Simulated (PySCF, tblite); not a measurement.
# C2H9GeNSi2: geometry, infrared bands and NMR shifts

What infrared bands and NMR shifts should C2H9GeNSi2 (`C=[C]1[SiH2][N]([SiH3])[GeH2]1`) show?

The runs use tblite 0.8.0 and PySCF 2.14.0, with density-fitted response routines of our own; the level of theory stands in each step. All values are computed, except where a source is named. Atoms are numbered from 0 throughout.

### Step 1. The molecule as given

15 atoms, charge 0, multiplicity 1; geometry from: force field or distance geometry start.

Bonds of the start (Å): C0–C1 1.32, C1–Si2 1.87, Si2–N3 1.77, N3–Si4 1.81, N3–Ge5 1.86, Ge5–C1 1.94, C0–H6 1.09, C0–H7 1.08, Si2–H8 1.47, Si2–H9 1.47, Si4–H10 1.47, Si4–H11 1.47, Si4–H12 1.48, Ge5–H13 1.55, Ge5–H14 1.54.

### Step 2. Geometry optimisation with GFN2-xTB

The job: settings as JSON, then the geometry in Å.

```
{"job": {"kind": "relax", "xc": "GFN2-xTB", "basis": "xTB"}, "charge": 0, "multiplicity": 1}
C     -2.733800    -0.026000     0.136900
C     -1.452900     0.009200    -0.171500
Si    -0.102700     1.286800    -0.374300
N      1.159500     0.110200    -0.767100
Si     2.283100     0.012200     0.644400
Ge    -0.065500    -1.277600    -0.587700
H     -3.274600     0.904200     0.328700
H     -3.261100    -0.965900     0.192400
H      0.132800     2.033300     0.870200
H     -0.395700     2.151300    -1.530700
H      3.175900    -1.142400     0.466600
H      3.086200     1.239500     0.695400
H      1.534200    -0.133400     1.908400
H      0.239200    -2.226700     0.603400
H     -0.329000    -1.966900    -1.940600
```

Started as:

```console
$ OMP_NUM_THREADS=1 python probes_run.py task.json out
```

This one command runs all jobs of the session in turn.

What it wrote:

```text
step      E/eV     max force
  0    -466.13947    1.900
  1    -466.25857    1.305
  2    -466.34546    1.017
  3    -466.38341    0.865
  4    -466.45413    0.622
  5    -466.48239    0.746
  6    -466.52314    0.526
  7    -466.55281    0.451
  8    -466.58931    0.515
  9    -466.62419    0.452
 10    -466.65229    0.376
 11    -466.67241    0.330
 12    -466.69002    0.377
 13    -466.70677    0.448
 14    -466.72190    0.336
 15    -466.73417    0.253
 16    -466.74552    0.262
 17    -466.76004    0.401
 18    -466.77885    0.510
 19    -466.79776    0.423
 20    -466.81211    0.343
 21    -466.82143    0.254
 22    -466.82729    0.192
 23    -466.83303    0.210
 24    -466.83994    0.243
 25    -466.84626    0.201
 26    -466.85002    0.154
 27    -466.85162    0.092
 28    -466.85246    0.094
 29    -466.85336    0.087
 30    -466.85443    0.094
 31    -466.85554    0.107
 32    -466.85657    0.085
 33    -466.85744    0.087
 34    -466.85831    0.079
 35    -466.85949    0.130
 36    -466.86088    0.151
 37    -466.86227    0.127
 38    -466.86353    0.091
 39    -466.86485    0.099
 40    -466.86652    0.144
 41    -466.86880    0.169
 42    -466.87168    0.139
 43    -466.87476    0.155
 44    -466.87752    0.143
 45    -466.87964    0.132
 46    -466.88143    0.122
 47    -466.88355    0.127
 48    -466.88632    0.146
 49    -466.88974    0.175
 50    -466.89308    0.163
 51    -466.89566    0.117
 52    -466.89785    0.142
 53    -466.90008    0.271
 54    -466.90237    0.205
 55    -466.90522    0.166
 56    -466.90853    0.107
 57    -466.90954    0.091
 58    -466.91172    0.117
 59    -466.91340    0.154
 60    -466.91530    0.160
 61    -466.91714    0.131
 62    -466.91929    0.112
 63    -466.92226    0.155
 64    -466.92528    0.161
 65    -466.92697    0.346
 66    -466.93074    0.147
 67    -466.93236    0.160
 68    -466.93351    0.098
 69    -466.93399    0.068
 70    -466.93465    0.052
 71    -466.93515    0.057
 72    -466.93574    0.056
 73    -466.93619    0.063
 74    -466.93655    0.052
 75    -466.93686    0.043
 76    -466.93721    0.038
 77    -466.93764    0.058
 78    -466.93816    0.061
 79    -466.93860    0.044
 80    -466.93885    0.036
 81    -466.93900    0.040
 82    -466.93918    0.049
 83    -466.93943    0.062
 84    -466.93976    0.056
 85    -466.94004    0.034
 86    -466.94019    0.023
 87    -466.94027    0.016
 88    -466.94032    0.015
 89    -466.94037    0.013
 90    -466.94041    0.014
 91    -466.94044    0.014
 92    -466.94047    0.014
 93    -466.94050    0.014
 94    -466.94053    0.009
```

Along the way: (not every step is listed)

| step | energy from step 0 (eV) | largest force (eV/Å) |
| --- | --- | --- |
| 0 | 0.0000 | 1.9003 |
| 1 | -0.1191 | 1.3046 |
| 2 | -0.2060 | 1.0167 |
| 3 | -0.2439 | 0.8648 |
| 4 | -0.3147 | 0.6218 |
| 5 | -0.3429 | 0.7460 |
| 6 | -0.3837 | 0.5263 |
| 7 | -0.4133 | 0.4506 |
| 8 | -0.4498 | 0.5148 |
| 16 | -0.6060 | 0.2616 |
| 24 | -0.7005 | 0.2429 |
| 32 | -0.7171 | 0.0849 |
| 40 | -0.7270 | 0.1441 |
| 48 | -0.7468 | 0.1464 |
| 56 | -0.7691 | 0.1069 |
| 64 | -0.7858 | 0.1613 |
| 72 | -0.7963 | 0.0557 |
| 80 | -0.7994 | 0.0360 |
| 88 | -0.8008 | 0.0145 |
| 89 | -0.8009 | 0.0126 |
| 90 | -0.8009 | 0.0145 |
| 91 | -0.8010 | 0.0144 |
| 92 | -0.8010 | 0.0141 |
| 93 | -0.8010 | 0.0141 |
| 94 | -0.8011 | 0.0093 |

Distances of close pairs at the start and the end, largest changes first:

```
   bond  before (Å)  after (Å)  change (Å)
Si2–Ge5       2.574      2.755      +0.182
 N3–Si4       1.807      1.726      -0.080
 C1–Si2       1.870      1.904      +0.034
Ge5–H13       1.553      1.521      -0.032
 C1–Ge5       1.938      1.969      +0.032
 Si2–N3       1.770      1.745      -0.025
Ge5–H14       1.541      1.520      -0.021
  C0–H6       1.093      1.082      -0.011
```

The final coordinates are the input of the step that follows.

### Step 3. Vibrational analysis with GFN2-xTB

The job: settings as JSON, then the geometry in Å.

```
{"job": {"kind": "ir", "xc": "GFN2-xTB", "basis": "xTB"}, "charge": 0, "multiplicity": 1}
C     -2.924733     0.058868    -0.384371
C     -1.617908     0.003689    -0.203072
Si    -0.273467     1.306319     0.145122
N      0.891100     0.007701     0.112338
Si     2.591610     0.055604     0.406832
Ge    -0.267940    -1.429953    -0.178791
H     -3.459231     0.998788    -0.353107
H     -3.529836    -0.817504    -0.571055
H     -0.393573     1.953367     1.453660
H     -0.063422     2.280361    -0.927015
H      3.179212    -1.094153    -0.285150
H      3.085412     1.330339    -0.118898
H      2.865400    -0.033048     1.848668
H     -0.209698    -2.426968     0.968341
H      0.122658    -2.185422    -1.439071
```

What it wrote:

```text
mode    cm-1     km/mol
  1      26.7      0.11
  2      45.7      0.00
  3     129.2      0.16
  4     148.5      6.01
  5     223.4      0.27
  6     238.5      1.05
  7     295.9      3.28
  8     376.6     11.40
  9     379.2     12.03
 10     485.6      4.14
 11     488.3     11.88
 12     504.8     16.82
 13     526.8    100.56
 14     530.4     36.96
 15     569.1     22.81
 16     581.1    137.95
 17     664.2      1.20
 18     672.0     47.27
 19     697.9    467.65
 20     755.4    203.92
 21     772.2     26.88
 22     783.2    112.99
 23     791.5    247.70
 24     813.6    784.08
 25     830.1    294.88
 26     915.8     26.94
 27    1051.0    569.11
 28    1068.3      3.13
 29    1416.6      0.64
 30    1683.0     17.77
 31    1797.9    341.59
 32    1863.3    599.60
 33    2179.7    281.12
 34    2220.1    417.82
 35    2226.9    367.43
 36    2231.7    174.71
 37    2246.3    468.05
 38    3038.3     48.60
 39    3051.8     40.38
```

Which atoms move in the most intense modes:

```csv
cm⁻¹,km/mol,atoms
698,467.6,"Si2 23 %, H8 18 %, H9 18 %, H14 10 %"
814,784.1,"H13 16 %, H14 16 %, H12 15 %, H11 12 %"
1051,569.1,"N3 81 %, Si4 11 %"
1798,341.6,"H13 52 %, H14 46 %"
1863,599.6,"H14 52 %, H13 46 %"
2220,417.8,"H8 55 %, H9 29 %"
2227,367.4,H10 83 %
2246,468.1,"H9 60 %, H8 23 %, H11 13 %"
```

### Step 4. Nuclear shieldings: PBE0/pcSseg-1

Same as in step 3 but for these lines:

```diff
@@ -1,2 +1,2 @@
-{"job": {"kind": "ir", "xc": "GFN2-xTB", "basis": "xTB"}, "charge": 0, "multiplicity": 1}
+{"job": {"kind": "nmr", "xc": "PBE0", "basis": "pcSseg-1"}, "charge": 0, "multiplicity": 1}
 C     -2.924733     0.058868    -0.384371
```

Method: GIAO PBE0/pcSseg-1 NMR shielding, non-relativistic, gas phase.

What it wrote:

```text
coarse grid: 57968 points
cycle   1  E = -2791.3306852306  dE = -1.564e-01  |g| = 1.013e+00  |ddm| = 3.774e+00
cycle   2  E = -2791.1823402393  dE =  1.483e-01  |g| = 1.263e+00  |ddm| = 1.489e+00
cycle   3  E = -2791.4271035158  dE = -2.448e-01  |g| = 2.516e-01  |ddm| = 1.157e+00
cycle   4  E = -2791.4404618637  dE = -1.336e-02  |g| = 7.414e-02  |ddm| = 2.708e-01
cycle   5  E = -2791.4413811005  dE = -9.192e-04  |g| = 1.527e-02  |ddm| = 7.281e-02
cycle   6  E = -2791.4414363076  dE = -5.521e-05  |g| = 5.916e-03  |ddm| = 1.704e-02
cycle   7  E = -2791.4414435233  dE = -7.216e-06  |g| = 1.830e-03  |ddm| = 5.476e-03
final grid: 118648 points
cycle   8  E = -2791.4414337914  dE =  1.365e-06  |g| = 2.959e-03  |ddm| = 4.959e-03
cycle   9  E = -2791.4414289138  dE =  4.878e-06  |g| = 5.239e-03  |ddm| = 7.196e-03
cycle  10  E = -2791.4414361018  dE = -7.188e-06  |g| = 3.535e-04  |ddm| = 4.420e-03
cycle  11  E = -2791.4414361358  dE = -3.399e-08  |g| = 6.946e-05  |ddm| = 4.061e-04
cycle  12  E = -2791.4414361367  dE = -8.977e-10  |g| = 1.235e-05  |ddm| = 6.735e-05
converged SCF energy = -2791.4414361367

GIAO shielding tensors (ppm)
atom      isotropic    diamagn.    paramagn.     s11        s22        s33       span
  0 C       37.736     250.608    -212.873    -81.022     34.588    159.641    240.663
  1 C       23.460     266.835    -243.375    -57.582      5.666    122.296    179.879
  2 Si     365.138     881.625    -516.487    306.625    339.704    449.086    142.461
  3 N      259.868     333.088     -73.221    244.712    264.916    269.975     25.264
  4 Si     404.310     880.044    -475.734    366.027    373.646    473.257    107.229
  5 Ge    1368.397    2756.545   -1388.148   1258.876   1290.023   1556.292    297.416
  6 H       24.983      29.205      -4.223     21.349     24.385     29.214      7.865
  7 H       25.089      29.304      -4.216     21.227     24.182     29.857      8.630
  8 H       26.088      30.049      -3.961     22.697     24.219     31.348      8.651
  9 H       26.077      30.172      -4.095     22.770     24.103     31.358      8.589
 10 H       27.026      29.176      -2.149     23.171     25.563     32.344      9.173
 11 H       26.877      29.062      -2.186     23.207     25.139     32.284      9.077
 12 H       26.805      28.901      -2.095     23.131     24.769     32.516      9.385
 13 H       25.807      29.407      -3.600     19.560     21.393     36.468     16.908
 14 H       25.827      29.453      -3.626     19.654     21.314     36.513     16.859
```

Run time: 50 s. Hardware: 1 thread of Arm Neoverse N1, shared host; peak memory 0.98 GiB.

The references, computed at this level on geometries of the same kind, shield at (ppm): ¹H TMS 31.72, ¹³C TMS 186.9, ²⁹Si TMS 349.2, ¹⁵N NH3 267.7, ⁷³Ge GeMe4 1331. Their shielding less the atom's gives the shift. The references are single molecules in the gas phase, so shifts against H2O, NH3, PH3, H3PO4 or CFCl3 are not on the usual liquid scales and can be off by tens of ppm. Atoms listed in one row are averaged.

```
        atoms                                                   environment  σ (ppm)  δ (ppm)
           C1                               fully substituted alkene carbon     23.5    163.5
           C0                                          terminal =CH2 carbon     37.7    149.2
           H6                            hydrogen on a terminal =CH2 carbon    24.98     6.73
           H7                            hydrogen on a terminal =CH2 carbon    25.09     6.63
     H13, H14  hydrogen on a germanium bonded to C, N, in a 4-membered ring    25.82     5.90
       H8, H9    hydrogen on a silicon bonded to C, N, in a 4-membered ring    26.08     5.63
H10, H11, H12                             hydrogen on a silicon bonded to N    26.90     4.81
          Si2             silicon bonded to C, N, 2 H, in a 4-membered ring    365.1    -16.0
          Si4                                      silicon bonded to N, 3 H    404.3    -55.2
           N3             nitrogen bonded to Ge, 2 Si, in a 4-membered ring    259.9      7.9
          Ge5           germanium bonded to C, N, 2 H, in a 4-membered ring     1368      -37
```

The run also stored atomic charges by several schemes (e):

```
atoms  Mulliken    IAO  Hirshfeld  ESP fit
   C0     -0.05  -0.26      -0.09    -0.36
   C1     -0.77  -0.48      -0.17    -0.33
  Si2      0.88   0.88       0.35     0.69
   N3     -1.09  -1.00      -0.36    -0.64
  Si4      0.66   0.74       0.33     0.50
  Ge5      0.71   0.74       0.38     0.58
```

Mayer bond orders: C0–C1 1.98, C1–Si2 0.82, Si2–N3 0.94, N3–Si4 0.94, N3–Ge5 0.78, Ge5–C1 0.88.

Ring of atoms C1, Si2, N3, Ge5: NICS(0) -0.3, NICS(1) -1.0, NICS(1)zz 2.9 ppm (means of both faces).

### Step 5. Results

| quantity | value |
| --- | --- |
| strongest single infrared mode (GFN2-xTB) | 814 cm⁻¹, 784 km/mol |
| zero-point energy (GFN2-xTB) | 56.2 kcal/mol |
| ¹³C shifts against TMS (PBE0/pcSseg-1) | 163.5, 149.2 ppm |
| ¹H shifts against TMS (PBE0/pcSseg-1, means over atoms taken as alike) | 6.73, 6.63, 5.90, 5.63, 4.81 ppm |
| ²⁹Si shifts against TMS (PBE0/pcSseg-1) | -16.0, -55.2 ppm |
| ¹⁵N shifts against NH3 (PBE0/pcSseg-1) | 7.9 ppm |
| ⁷³Ge shifts against GeMe4 (PBE0/pcSseg-1) | -37 ppm |

In words: Over 94 steps the energy fell by 0.801 eV; of the close pairs, Si2–Ge5 changed most, 2.574 to 2.755 Å. All 39 modes are real, so the xTB geometry is a minimum. The strongest single mode, at 814 cm⁻¹, is spread over several atoms, H13, H14, H12, H11 among them. GFN2-xTB is a fitted tight-binding method: band positions and strengths are rough. Its intensities can rank the bands wrongly. C1 (fully substituted alkene carbon) lies farthest downfield among carbon, at 163.5 ppm; as expected for a trigonal carbon in a double bond. At PBE0/pcSseg-1: The widest tensor belongs to Ge5: span 297 ppm, with a paramagnetic part of -1388 ppm. Spin-orbit coupling is left out, which matters for shieldings and couplings at and beside the heavy atoms.
